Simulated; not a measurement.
**BSiH5 (boranylsilane) at r2SCAN/def2-TZVP**

What is the electronic atomisation energy of BSiH5 (boranylsilane) at r2SCAN/def2-TZVP? 

The results are computed with an electronic-structure code.

46 further runs of the same task are left out: 46 set aside as unsound or not needed.

## 1. Starting point

BSiH5 has 7 atoms, charge 0, and is taken as a singlet. As SMILES, `B[SiH3]`. The shape is that of a PBE0-D4/def2-TZVP optimisation.

Bond lengths: B1–Si2 2.010 Å, B1–H3 1.196 Å, B1–H4 1.195 Å, Si2–H5 1.492 Å, Si2–H6 1.492 Å, Si2–H7 1.487 Å. Angles: B1–Si2–H5 108.8°, B1–Si2–H6 108.8°, B1–Si2–H7 115.1°, Si2–B1–H3 118.9°, Si2–B1–H4 123.6°, H5–Si2–H6 107.3°, H5–Si2–H7 108.3°, H6–Si2–H7 108.3°, H3–B1–H4 117.5°.

## 2. The energy at r2SCAN/def2-TZVP

run.yaml

```yaml
crystal:
  periodic: [false, false, false]
  atoms:
    - {symbol: B, position_ang: [-0.043200, -1.189000, 0.204300]}
    - {symbol: Si, position_ang: [0.089100, 0.785300, -0.148500]}
    - {symbol: H, position_ang: [-1.126000, -1.690600, 0.290100]}
    - {symbol: H, position_ang: [0.906400, -1.902500, 0.335400]}
    - {symbol: H, position_ang: [-0.616000, 1.093400, -1.427200]}
    - {symbol: H, position_ang: [-0.623600, 1.516700, 0.939600]}
    - {symbol: H, position_ang: [1.474500, 1.318800, -0.239500]}
basis:
  gaussian:
    orbitals: def2-TZVP
hamiltonian:
  xc: {name: r2SCAN}
accuracy: high
output: {orbitals: {seedname: orbitals}}
```

Run with:

```bash
$ dft run run.yaml --threads 1 --pin off --max-ram 3480MiB --events-out events.jsonl --progress --plain --runs-dir runs
```

Standard output:

```text
Warning: RAYON_NUM_THREADS=1 ignored (pool sized by the plan → 1); use --threads N
Functional definition: r2SCAN
  name "r2SCAN"
  parameter k0 = 0.174
  parameter k1 = 0.065
  parameter a1 = 4.9479
  exchange = r2scan_x(k0 = k0, k1 = k1, a1 = a1)
  correlation = r2scan_c
1819 factors; integrals over basis functions are off by at most 3.9e-9 eV
mean field evaluation 1: about -8631.6430 eV, gradient 1.9e1 eV
mean field evaluation 2: about -8632.2609 eV, gradient 1.4e1 eV
mean field evaluation 4: about -8632.9738 eV, gradient 5.4e-1 eV
mean field evaluation 8: about -8632.9696 eV, gradient 3.7e-2 eV
mean field evaluation 16: about -8632.9696 eV, gradient 1.6e-6 eV
mean field -8632.96961836 eV, -317.2557818377 hartree, gradient 6.3e-8 eV, S^2 0.000000; 0 other end points of the search recorded, 0 dependent functions left out
reference -8632.96961934 eV, -317.2557818737 hartree; 12, 12 occupied and 86, 86 virtual orbitals, 1819 factors
Total energy: -8632.96961934 eV, -317.2557818737 hartree
```

It took 9 s on 1 thread of Arm Neoverse V1, shared host; peak memory 0.26 GiB.

## 3. The B atom at the same level

in.yaml

```yaml
crystal:
  periodic: [false, false, false]
  atoms:
    - {symbol: B, position_ang: [0.000000, 0.000000, 0.000000]}
basis:
  gaussian:
    orbitals: def2-TZVP
accuracy: high
magnetization:
  spin_polarized: true
  initial_magnetization: 1
hamiltonian:
  xc: r2scan
```

Run with:

```bash
$ dft run in.yaml --threads 1 --pin off --max-ram 3480MiB --events-out events.jsonl --progress --plain --runs-dir runs
```

Standard output:

```text
Warning: RAYON_NUM_THREADS=1 ignored (pool sized by the plan → 1); use --threads N
Functional definition: r2SCAN
  name "r2SCAN"
  parameter k0 = 0.174
  parameter k1 = 0.065
  parameter a1 = 4.9479
  exchange = r2scan_x(k0 = k0, k1 = k1, a1 = a1)
  correlation = r2scan_c
312 factors; integrals over basis functions are off by at most 3.0e-9 eV
mean field evaluation 1: about -670.2970 eV, gradient 3.6e0 eV
mean field evaluation 2: about -670.3928 eV, gradient 9.0e-1 eV
mean field evaluation 4: about -670.3994 eV, gradient 2.9e-1 eV
mean field evaluation 8: about -670.4000 eV, gradient 1.4e-4 eV
mean field evaluation 16: about -670.4000 eV, gradient 2.3e-6 eV
mean field evaluation 32: about -670.4000 eV, gradient 4.1e-8 eV
mean field evaluation 64: about -668.7278 eV, gradient 6.7e0 eV
mean field -670.40002444 eV, -24.6367464849 hartree, gradient 1.2e-8 eV, S^2 0.757363; 8 other end points of the search recorded, 0 dependent functions left out
reference -670.40002845 eV, -24.6367466322 hartree; 3, 2 occupied and 28, 29 virtual orbitals, 312 factors
Total energy: -670.40002845 eV, -24.6367466322 hartree
```

Run time: 3.3 s. Hardware: 1 thread of Arm Neoverse V1, shared host; peak memory 0.1 GiB.

## 4. The H atom

in.yaml

```yaml
crystal:
  periodic: [false, false, false]
  atoms:
    - symbol: H
      position_ang: [0.000000, 0.000000, 0.000000]
basis:
  gaussian:
    orbitals: def2-TZVP
magnetization:
  spin_polarized: true
  initial_magnetization: 1
hamiltonian:
  xc: {name: r2SCAN}
accuracy: high
```

Run the same way, it converges to -0.49993 Eh (log not shown).

## 5. The Si atom

job.yaml

```yaml
basis:
  gaussian:
    orbitals: def2-TZVP
crystal:
  periodic: [false, false, false]
  atoms:
    - {symbol: Si, position_ang: [0.000000, 0.000000, 0.000000]}
magnetization:
  spin_polarized: true
  initial_magnetization: 2
accuracy: high
hamiltonian:
  xc: r2scan
```

Run the same way, it converges to -289.34121 Eh (log not shown).

## 6. Results

At r2SCAN/def2-TZVP:

| quantity | value |
| --- | --- |
| molecule: total energy | -317.25578 Eh |
| molecule: HOMO energy | -7.52 eV |
| molecule: LUMO energy | -3.14 eV |
| molecule: HOMO–LUMO gap | 4.37 eV |
| B atom: total energy | -24.63675 Eh |
| B atom: ⟨S²⟩ | 0.757 |
| H atom: total energy | -0.49993 Eh |
| H atom: ⟨S²⟩ | 0.750 |
| Si atom: total energy | -289.34121 Eh |
| Si atom: ⟨S²⟩ | 2.010 |
| electronic atomisation energy | 21.176 eV |

What this shows: Taking the molecule apart into free atoms costs 21.18 eV (488 kcal/mol), before zero-point energy and without spin-orbit coupling.
